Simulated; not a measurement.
# CH₃NSSn with the probe Cl-: a probe moved round a molecule

A grid of runs gives the map.

Computed with an electronic-structure code. Level: RKS BHLYP-D4/def2-SVPD.

## 1. Where the work starts

7 atoms, charge 0, spin multiplicity 1.

Atoms are counted from 1 here; the program's logs count them from 0.

Bond lengths: S1–C2 1.569 Å, C2–N3 1.232 Å, N3–Sn4 2.517 Å, N3–H5 1.024 Å, Sn4–H6 1.807 Å, Sn4–H7 1.807 Å. Angles: S1–C2–N3 173.9°, C2–N3–Sn4 132.7°, C2–N3–H5 126.4°, Sn4–N3–H5 101.0°, N3–Sn4–H6 82.0°, N3–Sn4–H7 82.0°, H6–Sn4–H7 88.9°.

Geometry (Å):

```csv
atom,x (Å),y (Å),z (Å)
S1,-0.96122,-2.98542,0.90746
C2,-0.24503,-1.63187,0.56717
N3,0.20243,-0.52778,0.25155
Sn4,-0.83986,1.48717,-0.83874
H5,1.16316,-0.19980,0.38882
H6,0.05177,2.34591,0.47790
H7,0.68996,1.44369,-1.79987
```

This geometry comes from a loose relaxation at PBE in a small basis, which is not shown.

## 2. Geometry optimisation

File input.yaml:

```yaml
crystal:
  periodic: [false, false, false]
  atoms:
    - { symbol: S, position_ang: [-0.961225, -2.98542, 0.907457] }
    - { symbol: C, position_ang: [-0.245026, -1.631868, 0.567173] }
    - { symbol: "N", position_ang: [0.202431, -0.527778, 0.251553] }
    - { symbol: Sn, position_ang: [-0.839865, 1.487172, -0.838735] }
    - { symbol: H, position_ang: [1.16316, -0.199803, 0.388821] }
    - { symbol: H, position_ang: [0.051768, 2.345905, 0.477901] }
    - { symbol: H, position_ang: [0.689957, 1.443692, -1.79987] }
basis:
  gaussian: { orbitals: def2-SVPD }
hamiltonian:
  xc: { name: BHLYP }
  dispersion: d4
output:
  forces: true
relax:
  f_tol: 0.003
  max_steps: 120
```

On the command line:

```sh
dft run input.yaml --threads 1 --pin off --max-ram 2560MiB --backend cpu --events-out ev --progress --plain --runs-dir out
```

Output, shortened:

```text
Warning: RAYON_NUM_THREADS=1 ignored (pool sized by the plan → 1); use --threads N
[...]
Functional definition: BHLYP
[...]
1419 factors; integrals over basis functions are off by at most 2.7e-4 eV
[...]
mean field -19232.44450866 eV, -706.7792994741 hartree, gradient 7.1e-5 eV, S^2 0.000000; 0 other end points of the search recorded, 0 dependent functions left out
[...]
reference -19232.44470240 eV, -706.7793065941 hartree; 27, 27 occupied and 96, 96 virtual orbitals, 1419 factors
relax step   1: F+E_penalty+E_count = -19232.67390805 eV  Δ(F+E_penalty+E_count) = +0.000e0 eV  max|allowed force component| = 1.618e0 eV/Å  Δτ_max = 0.0000 Å  (28 SCF iters, accepted)
[...]
relax step   3: F+E_penalty+E_count = -19232.73223965 eV  Δ(F+E_penalty+E_count) = -1.547e-2 eV  max|allowed force component| = 2.531e-1 eV/Å  Δτ_max = 0.0439 Å  (35 SCF iters, accepted)
[...]
relax step   5: F+E_penalty+E_count = -19232.73515629 eV  Δ(F+E_penalty+E_count) = -5.600e-4 eV  max|allowed force component| = 9.785e-2 eV/Å  Δτ_max = 0.0136 Å  (34 SCF iters, accepted)
[...]
relax step   7: F+E_penalty+E_count = -19232.73587468 eV  Δ(F+E_penalty+E_count) = -1.050e-4 eV  max|allowed force component| = 8.328e-3 eV/Å  Δτ_max = 0.0045 Å  (30 SCF iters, accepted)
[...]
relax step   8: F+E_penalty+E_count = -19232.73587840 eV  Δ(F+E_penalty+E_count) = -3.719e-6 eV  max|allowed force component| = 7.539e-3 eV/Å  Δτ_max = 0.0015 Å  (25 SCF iters, accepted)
[...]
relax step   9: F+E_penalty+E_count = -19232.73587880 eV  Δ(F+E_penalty+E_count) = -4.003e-7 eV  max|allowed force component| = 3.916e-4 eV/Å  Δτ_max = 0.0002 Å  (22 SCF iters, accepted)
1419 factors; integrals over basis functions are off by at most 2.7e-4 eV
mean field -19232.50074535 eV, -706.7813661345 hartree, gradient 3.5e-5 eV, S^2 0.000000; 1 other end points of the search recorded, 0 dependent functions left out
[...]
reference -19232.50093830 eV, -706.7813732251 hartree; 27, 27 occupied and 96, 96 virtual orbitals, 1419 factors
Total energy: -19232.73607174 eV, -706.7900142199 hartree
Atom 0 at    -1.020219    -2.897142     0.855638 Å, force    -0.000109    -0.000105    -0.000011 eV/Å
Atom 1 at    -0.230260    -1.595963     0.557068 Å, force    -0.000068    -0.000214     0.000072 eV/Å
Atom 2 at     0.296518    -0.542849     0.284166 Å, force     0.000392     0.000341    -0.000011 eV/Å
Atom 3 at    -0.853919     1.463610    -0.832962 Å, force    -0.000016    -0.000032     0.000025 eV/Å
Atom 4 at     1.256684    -0.286981     0.448876 Å, force    -0.000227     0.000031    -0.000068 eV/Å
Atom 5 at    -0.012370     2.346446     0.457879 Å, force     0.000009     0.000014     0.000029 eV/Å
Atom 6 at     0.624767     1.444780    -1.816366 Å, force     0.000018    -0.000035    -0.000034 eV/Å
Dipole moment:     0.207273    -0.456900     0.238761 e Å
```

Wall time 77 s (1 thread of Arm Neoverse V2, shared host); peak memory 0.31 GiB.

Along the way:

```csv
step,energy from step 1 (eV),largest force component (eV/Å)
1,0.0000,1.6177
2,-0.0429,0.4205
3,-0.0583,0.2531
4,-0.0607,0.1743
5,-0.0612,0.0979
6,-0.0619,0.0305
7,-0.0620,0.0083
8,-0.0620,0.0075
9,-0.0620,0.0004
```

Close pairs (by a distance rule), those that changed most:

```csv
bond,before (Å),after (Å),change (Å)
N3–Sn4,2.517,2.569,+0.052
Sn4–H6,1.807,1.776,-0.031
Sn4–H7,1.807,1.776,-0.031
C2–N3,1.232,1.209,-0.024
S1–C2,1.569,1.551,-0.017
N3–H5,1.024,1.007,-0.017
```

## 3. Reference: Cl− by itself, as typed

File input.yaml:

```yaml
crystal:
  periodic: [false, false, false]
  atoms:
    - { symbol: Cl, position_ang: [0.0, 0.0, 0.0] }
total_charge: -1
basis:
  gaussian: { orbitals: def2-SVPD }
hamiltonian:
  xc: { name: BHLYP }
```

On the command line:

```sh
dft run input.yaml --threads 1 --pin off --max-ram 2560MiB --backend cpu --events-out ev --progress --plain --runs-dir out
```

Output:

```text
Warning: RAYON_NUM_THREADS=1 ignored (pool sized by the plan → 1); use --threads N
Engine: dft, aarch64-unknown-linux-gnu
Functional definition: BHLYP
  parameter a = 0.5
  exchange = (1 - a)*b88_x + a*exact_x
  correlation = lyp_c
148 factors; integrals over basis functions are off by at most 1.5e-4 eV
mean field evaluation 1: about -12519.8202 eV, gradient 2.0e1 eV
mean field evaluation 2: about -12520.2264 eV, gradient 1.7e1 eV
mean field evaluation 4: about -12520.9264 eV, gradient 6.3e-1 eV
mean field evaluation 8: about -12520.9283 eV, gradient 5.8e-3 eV
mean field -12520.92834663 eV, -460.1356297487 hartree, gradient 2.0e-5 eV, S^2 0.000000; 0 other end points of the search recorded, 0 dependent functions left out
reference -12520.92844101 eV, -460.1356332171 hartree; 9, 9 occupied and 18, 18 virtual orbitals, 148 factors
Total energy: -12520.92844101 eV, -460.1356332171 hartree
```

Wall time 0.17 s (1 thread of Arm Neoverse V2, shared host); peak memory 0.061 GiB.

## 4. Setting up the map

The probe is moved over the molecule's main plane (x and y are the axes of that plane, centred on the molecule).

- x of the probe's Cl atom: 13 values from −6.30 to 6.30 Å
- y of the probe's Cl atom: 9 values from −4.20 to 4.20 Å

Nothing else is relaxed (molecule and probe rigid). Energies count from molecule and probe far apart, each relaxed in its own basis (no counterpoise correction). Points are written as (first, second).

The probe Cl- moves over a plane: the molecule's main plane. The molecule is turned into the frame of its main axes, as the inputs below show.

Below, 3 of the grid's runs; all are launched alike.

## 5. Grid point (−5.25 Å, 2.10 Å)

File input.yaml:

```yaml
crystal:
  periodic: [false, false, false]
  atoms:
    - { symbol: S, position_ang: [2.110064, -0.544006, -6.0e-06] }
    - { symbol: C, position_ang: [0.774359, 0.24475, 1.4e-05] }
    - { symbol: "N", position_ang: [-0.315885, 0.76666, -8.0e-06] }
    - { symbol: Sn, position_ang: [-2.568538, -0.467404, 0.0] }
    - { symbol: H, position_ang: [-0.512879, 1.75444, 0.000248] }
    - { symbol: H, position_ang: [-2.93596, 0.720944, 1.267559] }
    - { symbol: H, position_ang: [-2.938913, 0.727548, -1.2605] }
    - { symbol: Cl, position_ang: [-5.25, 2.1, 0.0] }
total_charge: -1
basis:
  gaussian: { orbitals: def2-SVPD }
hamiltonian:
  xc: { name: BHLYP }
  dispersion: d4
output:
  forces: true
```

On the command line:

```sh
dft run input.yaml --threads 1 --pin off --max-ram 2560MiB --backend cpu --events-out ev --progress --plain --runs-dir out
```

Output, shortened:

```text
Warning: RAYON_NUM_THREADS=1 ignored (pool sized by the plan → 1); use --threads N
[...]
Functional definition: BHLYP
[...]
1551 factors; integrals over basis functions are off by at most 9.9e-4 eV
[...]
mean field -31753.34202363 eV, -1166.9137961801 hartree, gradient 1.8e-5 eV, S^2 0.000000; 0 other end points of the search recorded, 0 dependent functions left out
[...]
reference -31753.34222982 eV, -1166.9138037576 hartree; 36, 36 occupied and 114, 114 virtual orbitals, 1551 factors
Total energy: -31753.65965720 eV, -1166.9254689984 hartree
Atom 0 at     2.110064    -0.544006    -0.000006 Å, force     0.501236    -0.304644    -0.000078 eV/Å
Atom 1 at     0.774359     0.244750     0.000014 Å, force    -1.182080     0.559144     0.000049 eV/Å
Atom 2 at    -0.315885     0.766660    -0.000008 Å, force     1.176162    -0.103402     0.000414 eV/Å
Atom 3 at    -2.568538    -0.467404     0.000000 Å, force    -0.869277     0.422676    -0.000653 eV/Å
Atom 4 at    -0.512879     1.754440     0.000248 Å, force    -0.262704    -0.019158    -0.000065 eV/Å
Atom 5 at    -2.935960     0.720944     1.267559 Å, force     0.406531    -0.249156    -0.067053 eV/Å
Atom 6 at    -2.938913     0.727548    -1.260500 Å, force     0.409521    -0.252135     0.066835 eV/Å
Atom 7 at    -5.250000     2.100000     0.000000 Å, force    -0.179388    -0.053325     0.000550 eV/Å
Dipole moment:     3.185015    -1.240826    -0.000713 e Å
```

Run time: 12 s. Hardware: 1 thread of Arm Neoverse V2, shared host; peak memory 0.39 GiB.

That is 0.47 kJ/mol from the zero.

## 6. Grid point (6.30 Å, −1.05 Å)

Changes to input.yaml since step 5:

```diff
@@ -10,3 +10,3 @@
     - { symbol: H, position_ang: [-2.938913, 0.727548, -1.2605] }
-    - { symbol: Cl, position_ang: [-5.25, 2.1, 0.0] }
+    - { symbol: Cl, position_ang: [6.3, -1.05, 0.0] }
 total_charge: -1
```

On the command line:

```sh
dft run input.yaml --threads 1 --pin off --max-ram 2560MiB --backend cpu --events-out ev --progress --plain --runs-dir out
```

Output, shortened:

```text
Warning: RAYON_NUM_THREADS=1 ignored (pool sized by the plan → 1); use --threads N
[...]
Functional definition: BHLYP
[...]
1551 factors; integrals over basis functions are off by at most 9.8e-4 eV
[...]
mean field -31753.73340210 eV, -1166.9281790735 hartree, gradient 3.4e-5 eV, S^2 0.000000; 0 other end points of the search recorded, 0 dependent functions left out
[...]
reference -31753.73362521 eV, -1166.9281872727 hartree; 36, 36 occupied and 114, 114 virtual orbitals, 1551 factors
Total energy: -31754.00642786 eV, -1166.9382125851 hartree
Atom 0 at     2.110064    -0.544006    -0.000006 Å, force    -0.166277     0.291156    -0.000001 eV/Å
Atom 1 at     0.774359     0.244750     0.000014 Å, force     1.256781    -0.742979     0.000008 eV/Å
Atom 2 at    -0.315885     0.766660    -0.000008 Å, force    -1.239092     0.348728    -0.000138 eV/Å
Atom 3 at    -2.568538    -0.467404     0.000000 Å, force     0.284661     0.111597     0.000062 eV/Å
Atom 4 at    -0.512879     1.754440     0.000248 Å, force     0.155437    -0.068106     0.000006 eV/Å
Atom 5 at    -2.935960     0.720944     1.267559 Å, force    -0.052463     0.018531     0.030583 eV/Å
Atom 6 at    -2.938913     0.727548    -1.260500 Å, force    -0.052513     0.018826    -0.030516 eV/Å
Atom 7 at     6.300000    -1.050000     0.000000 Å, force    -0.186533     0.022247    -0.000003 eV/Å
Dipole moment:    -5.165085     0.764705    -0.000376 e Å
```

It took 11 s on 1 thread of Arm Neoverse V2, shared host; peak memory 0.38 GiB.

That is −33 kJ/mol from the zero.

## 7. Point (−5.25 Å, −1.05 Å)

Changes to input.yaml since step 6:

```diff
@@ -10,3 +10,3 @@
     - { symbol: H, position_ang: [-2.938913, 0.727548, -1.2605] }
-    - { symbol: Cl, position_ang: [6.3, -1.05, 0.0] }
+    - { symbol: Cl, position_ang: [-5.25, -1.05, 0.0] }
 total_charge: -1
```

On the command line:

```sh
dft run input.yaml --threads 1 --pin off --max-ram 2560MiB --backend cpu --events-out ev --progress --plain --runs-dir out
```

Output, shortened:

```text
Warning: RAYON_NUM_THREADS=1 ignored (pool sized by the plan → 1); use --threads N
[...]
Functional definition: BHLYP
[...]
1551 factors; integrals over basis functions are off by at most 9.9e-4 eV
[...]
mean field -31754.43974982 eV, -1166.9541368737 hartree, gradient 7.1e-5 eV, S^2 0.000000; 0 other end points of the search recorded, 0 dependent functions left out
[...]
reference -31754.43995637 eV, -1166.9541444642 hartree; 36, 36 occupied and 114, 114 virtual orbitals, 1551 factors
Total energy: -31754.77172572 eV, -1166.9663367630 hartree
Atom 0 at     2.110064    -0.544006    -0.000006 Å, force     0.693354    -0.535651    -0.000166 eV/Å
Atom 1 at     0.774359     0.244750     0.000014 Å, force    -1.630200     1.152934     0.000291 eV/Å
Atom 2 at    -0.315885     0.766660    -0.000008 Å, force     1.968275    -0.078835     0.000335 eV/Å
Atom 3 at    -2.568538    -0.467404     0.000000 Å, force    -1.442936    -0.617690    -0.001086 eV/Å
Atom 4 at    -0.512879     1.754440     0.000248 Å, force    -0.299434    -0.146060    -0.000134 eV/Å
Atom 5 at    -2.935960     0.720944     1.267559 Å, force     0.215781     0.137328     0.114847 eV/Å
Atom 6 at    -2.938913     0.727548    -1.260500 Å, force     0.216929     0.138172    -0.114422 eV/Å
Atom 7 at    -5.250000    -1.050000     0.000000 Å, force     0.278230    -0.050200     0.000335 eV/Å
Dipole moment:     2.229511     0.581085    -0.000508 e Å
```

It took 12 s on 1 thread of Arm Neoverse V2, shared host; peak memory 0.39 GiB.

On the map this point reads −107 kJ/mol.

## 8. All points together

84 points were computed, and 33 have no value (skipped by design, atoms too close, or no result). Energies in kJ/mol, from molecule and probe far apart, each relaxed in its own basis (no counterpoise correction):

```csv
"y of the probe's Cl atom (Å) ↓, x of the probe's Cl atom (Å) →",−6.30,−5.25,−4.20,−3.15,−2.10,−1.05,0.00,1.05,2.10,3.15,4.20,5.25,6.30
4.20,5,3,−4,−22,−56,−90,−97,−79,−57,−40,−29,−22,−17
3.15,5,3,2,−13,−67,−53,−28,−86,−80,−56,−39,−27,−20
2.10,−1,0,78,273,303,–,–,–,37,−36,−51,−36,−24
1.05,−16,−17,385,–,–,–,–,–,–,–,−40,−47,−29
0.00,−37,−69,–,–,–,–,–,–,–,–,–,−55,−33
−1.05,−43,−107,–,–,–,–,–,–,–,–,–,−55,−33
−2.10,−30,−77,−32,–,–,127,66,–,–,–,−34,−48,−29
−3.15,−13,−31,−38,13,58,−3,−33,−33,−36,−51,−50,−34,−22
−4.20,−3,−7,−8,−3,2,−5,−15,−25,−33,−34,−28,−21,−16
```

The largest force on an atom (eV/Å) at each point:

```
y of the probe's Cl atom (Å) ↓, x of the probe's Cl atom (Å) →  −6.30  −5.25  −4.20  −3.15  −2.10  −1.05  0.00  1.05  2.10  3.15  4.20  5.25  6.30
                                                          4.20    0.7    0.9    1.1    1.3    1.6    1.8   1.7   1.0   0.5   0.5   0.5   0.6   0.6
                                                          3.15    0.9    1.1    1.3    1.7    3.1    8.0   8.2   2.6   0.9   0.8   1.0   0.9   0.8
                                                          2.10    1.0    1.3    2.2    7.0    8.8      –     –     –   4.1   2.1   1.9   1.4   1.1
                                                          1.05    1.1    1.7   11.5      –      –      –     –     –     –     –   3.4   2.0   1.3
                                                          0.00    1.3    2.0      –      –      –      –     –     –     –     –     –   2.3   1.5
                                                         −1.05    1.2    2.0      –      –      –      –     –     –     –     –     –   2.0   1.5
                                                         −2.10    1.1    1.7    3.4      –      –    7.0   3.8     –     –     –   2.7   1.7   1.3
                                                         −3.15    0.8    1.2    1.6    2.0    1.7    1.2   1.0   2.7   3.2   2.7   1.8   1.5   1.1
                                                         −4.20    0.6    0.7    1.0    1.0    1.0    0.8   0.7   1.3   1.7   1.6   1.4   1.1   0.9
```

## 9. Summary of results

| quantity | value |
| --- | --- |
| lowest point | (−5.25 Å, −1.05 Å) [nearest 1 Sn at 2.74 Å], −107 kJ/mol |
| highest computed point (blank points may lie higher) | (−4.20 Å, 1.05 Å), 492 kJ/mol above the lowest |
| largest force on an atom (eV/Å) | 0.5 at (3.15 Å, 4.20 Å) to 11.5 at (−4.20 Å, 1.05 Å); 2.0 at the lowest point |
| time for the whole task | 20 min on 1 thread, shared host |

The lowest computed point is at (−5.25 Å, −1.05 Å) [nearest 1 Sn at 2.74 Å], −107 kJ/mol from molecule and probe far apart, each relaxed in its own basis (no counterpoise correction). The grid is coarse, so the lowest point of the scanned range may lie between grid points; coordinates that were held can hide deeper minima. The highest computed point, (−4.20 Å, 1.05 Å) [nearest 2 H at 1.82 Å], lies 492 kJ/mol above the lowest. Between some neighbouring points the energy changes steeply, from close contacts of the rigid frames or a change of state; the map doesn't tell which. No counterpoise correction was made, so wells between separate parts tend to come out somewhat too deep.
